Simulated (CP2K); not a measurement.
# AlSnSiH7 (SMILES [SiH3][AlH][SnH3]): GFN1-xTB

Aim: the energy change on altering one bond length of AlSnSiH7 at GFN1-xTB, from 2 runs. 

The results are computed with CP2K 2026.2.

6 further runs of the same task are left out: 1 that didn't finish, 5 set aside as unsound or not needed. Runs told in other sessions of the task aren't counted.

### 1 The molecule

AlSnSiH7 has 10 atoms, charge 0, and is taken as a singlet. SMILES: `[SiH3][AlH][SnH3]`. The shape is that of a PBE0-D4/def2-TZVP optimisation.

Bond lengths: Si1–Al2 2.456 Å, Al2–Sn3 2.662 Å, Si1–H4 1.492 Å, Si1–H5 1.489 Å, Si1–H6 1.492 Å, Al2–H7 1.590 Å, Sn3–H8 1.713 Å, Sn3–H9 1.712 Å, Sn3–H10 1.713 Å. Some angles: Si1–Al2–Sn3 119.8°, Si1–Al2–H7 121.6°, Sn3–Al2–H7 118.6°, Al2–Si1–H4 109.8°, Al2–Si1–H5 114.3°, Al2–Si1–H6 109.8°, Al2–Sn3–H8 112.0°, Al2–Sn3–H9 113.4°, Al2–Sn3–H10 111.9°, H4–Si1–H5 107.9°.

### 2 A single-point energy at GFN1-xTB

job.inp reads:

```
&global
  project_name job
  run_type ENERGY
  print_level MEDIUM
&end global

&force_eval
  method QS
  &dft
    &qs
      method XTB
      eps_default 1.0E-10
      &xtb
        gfn_type TBLITE
        &tblite
          method GFN1
        &end tblite
        check_atomic_charges F
      &end xtb
    &end qs
    &poisson
      periodic NONE
      poisson_solver ANALYTIC
    &end poisson
    &scf
      scf_guess ATOMIC
      eps_scf 1.0E-06
      max_scf 150
      added_mos 8
      &diagonalization
        algorithm STANDARD
      &end diagonalization
      &mixing
        method DIRECT_P_MIXING
        alpha 0.4
      &end mixing
    &end scf
    &print
      &moments
        periodic F
        reference COM
        max_moment 1
      &end moments
      &mo ON
        energies T
        occupation_numbers T
        ndigits 6
        &each
          qs_scf 0
        &end each
        add_last NUMERIC
      &end mo
      &hirshfeld OFF
      &end hirshfeld
    &end print
  &end dft
  &subsys
    &cell
      abc 21.2 20.5 20.5
      periodic NONE
    &end cell
    &coord
      Si    -1.727600     1.016900    -0.987400
      Al     0.630900     0.366100    -0.771800
      Sn     1.403800    -1.143700     1.279600
      H     -2.584500    -0.202700    -1.056000
      H     -2.025800     1.852500    -2.183800
      H     -2.154500     1.780100     0.221500
      H      1.723200     0.824500    -1.833100
      H      2.608000    -0.374300     2.224600
      H      0.128400    -1.541500     2.349800
      H      2.081400    -2.629000     0.759800
    &end coord
    &topology
      &center_coordinates
      &end center_coordinates
    &end topology
  &end subsys
&end force_eval
```

Run with:

```console
$ OMP_NUM_THREADS=1 cp2k.psmp -i job.inp -o job.out
```

The program printed:

```text
CP2K| version string:                                       CP2K version 2026.2
[...]
 GLOBAL| Method name                                                        CP2K
[...]
 GLOBAL| Run type                                                         ENERGY
[...]
                             - Atoms:                                         10
[...]
                             - Spherical basis functions:                     41
[...]
 Number of electrons:                                                         18
[...]
  *** SCF run converged in    11 steps ***
[...]
  Fermi energy:                                                -0.28706963328499
[...]
 TB_DIPOLE| Moment [Debye]         -0.88880230       0.37678009      -0.28051720
 TB_DIPOLE| Derivative [a.u.]       0.00000000       0.00000000       0.00000000
[...]
 ENERGY| Total FORCE_EVAL ( QS ) energy [hartree]             -9.384986207606412
[...]
```

It took 0.26 s on 1 thread of Arm Neoverse V2, shared host.

### 3 The distorted shape, same level

mol.inp reads:

```
&FORCE_EVAL
   METHOD Quickstep
   &DFT
      CHARGE 0
      MULTIPLICITY 1
      &QS
         METHOD XTB
         EPS_DEFAULT 1.0E-10
         &XTB
            GFN_TYPE TBLITE
            &TBLITE
               METHOD GFN1
            &END TBLITE
            CHECK_ATOMIC_CHARGES F
         &END XTB
      &END QS
      &POISSON
         PERIODIC NONE
         POISSON_SOLVER ANALYTIC
      &END POISSON
      &SCF
         SCF_GUESS ATOMIC
         EPS_SCF 1.0E-06
         MAX_SCF 150
         ADDED_MOS 8
         &DIAGONALIZATION
            ALGORITHM STANDARD
         &END DIAGONALIZATION
         &MIXING
            METHOD DIRECT_P_MIXING
            ALPHA 0.4
         &END MIXING
      &END SCF
      &PRINT
         &MOMENTS
            PERIODIC F
            REFERENCE COM
            MAX_MOMENT 1
         &END MOMENTS
         &MO ON
            ENERGIES T
            OCCUPATION_NUMBERS T
            NDIGITS 6
            &EACH
               QS_SCF 0
            &END EACH
            ADD_LAST NUMERIC
         &END MO
         &HIRSHFELD OFF
         &END HIRSHFELD
      &END PRINT
   &END DFT
   &SUBSYS
      &CELL
         ABC [angstrom] 21.2 21.7 20.5
         PERIODIC NONE
      &END CELL
      &COORD
         Si    -2.269693     2.205168    -0.571550
         Al     0.088807     1.554368    -0.355950
         Sn     0.861707     0.044568     1.695450
         H     -3.126593     0.985568    -0.640150
         H     -2.567893     3.040768    -1.767950
         H     -2.696593     2.968368     0.637350
         H      1.181107     2.012768    -1.417250
         H      2.065907     0.813968     2.640450
         H     -0.413693    -0.353232     2.765650
         H      2.081400    -2.629000     0.759800
      &END COORD
      &TOPOLOGY
         &CENTER_COORDINATES
         &END CENTER_COORDINATES
      &END TOPOLOGY
   &END SUBSYS
&END FORCE_EVAL

&GLOBAL
   PROJECT mol
   RUN_TYPE ENERGY
   PRINT_LEVEL MEDIUM
&END GLOBAL
```

Run with:

```console
$ OMP_NUM_THREADS=1 cp2k.psmp mol.inp > mol.out
```

The program printed:

```text
CP2K| version string:                                       CP2K version 2026.2
[...]
 GLOBAL| Method name                                                        CP2K
[...]
 GLOBAL| Run type                                                         ENERGY
[...]
 GENERATE| WARNING:: No connections detected for Hydrogen - Atom Nr:        10 !
 GENERATE|  Preliminary Number of Bonds generated:                             0
 GENERATE|  Achieved consistency in connectivity generation.
[...]
                             - Atoms:                                         10
[...]
                             - Spherical basis functions:                     41
[...]
 Number of electrons:                                                         18
[...]
  *** SCF run converged in    16 steps ***
[...]
  Fermi energy:                                                -0.34381624038366
[...]
 TB_DIPOLE| Moment [Debye]         -2.46565302       2.67803958      -0.29375968
 TB_DIPOLE| Derivative [a.u.]       0.00000000       0.00000000       0.00000000
[...]
 ENERGY| Total FORCE_EVAL ( QS ) energy [hartree]             -9.282159594551315
[...]
```

Wall time 0.26 s (1 thread of Arm Neoverse V2, shared host).

### 4 Summary of results

Level: GFN1-xTB.

| quantity | value |
| --- | --- |
| first shape: total energy | -9.38499 Eh |
| first shape: dipole moment (from atomic charges alone) | 1.01 D |
| first shape: HOMO energy | -10.58 eV |
| first shape: LUMO energy | -6.92 eV |
| first shape: HOMO–LUMO gap | 3.66 eV |
| first shape: dispersion energy | -7.96 kJ/mol |
| distorted shape: total energy | -9.28216 Eh |
| distorted shape: dipole moment (from atomic charges alone) | 3.65 D |
| distorted shape: HOMO energy | -10.15 eV |
| distorted shape: LUMO energy | -8.56 eV |
| distorted shape: HOMO–LUMO gap | 1.59 eV |
| distorted shape: dispersion energy | -8.35 kJ/mol |
| energy change with the Sn3–H10 bond stretched from 1.713 to 3.084 Å | 2.798 eV |

What this shows: One bond (distorted shape) is far stretched, which a spin-restricted single reference describes badly. With the Sn3–H10 bond stretched from 1.713 to 3.084 Å the energy rises by 2.80 eV (65 kcal/mol). The first shape isn't relaxed at this level, so the change isn't measured from a minimum. A restricted reference can't describe the breaking bond well at this length. The dipole (first shape) comes from point charges on the atoms alone, without atomic dipoles, so it is partial. The dipole (distorted shape) comes from point charges on the atoms alone, without atomic dipoles, so it is partial.
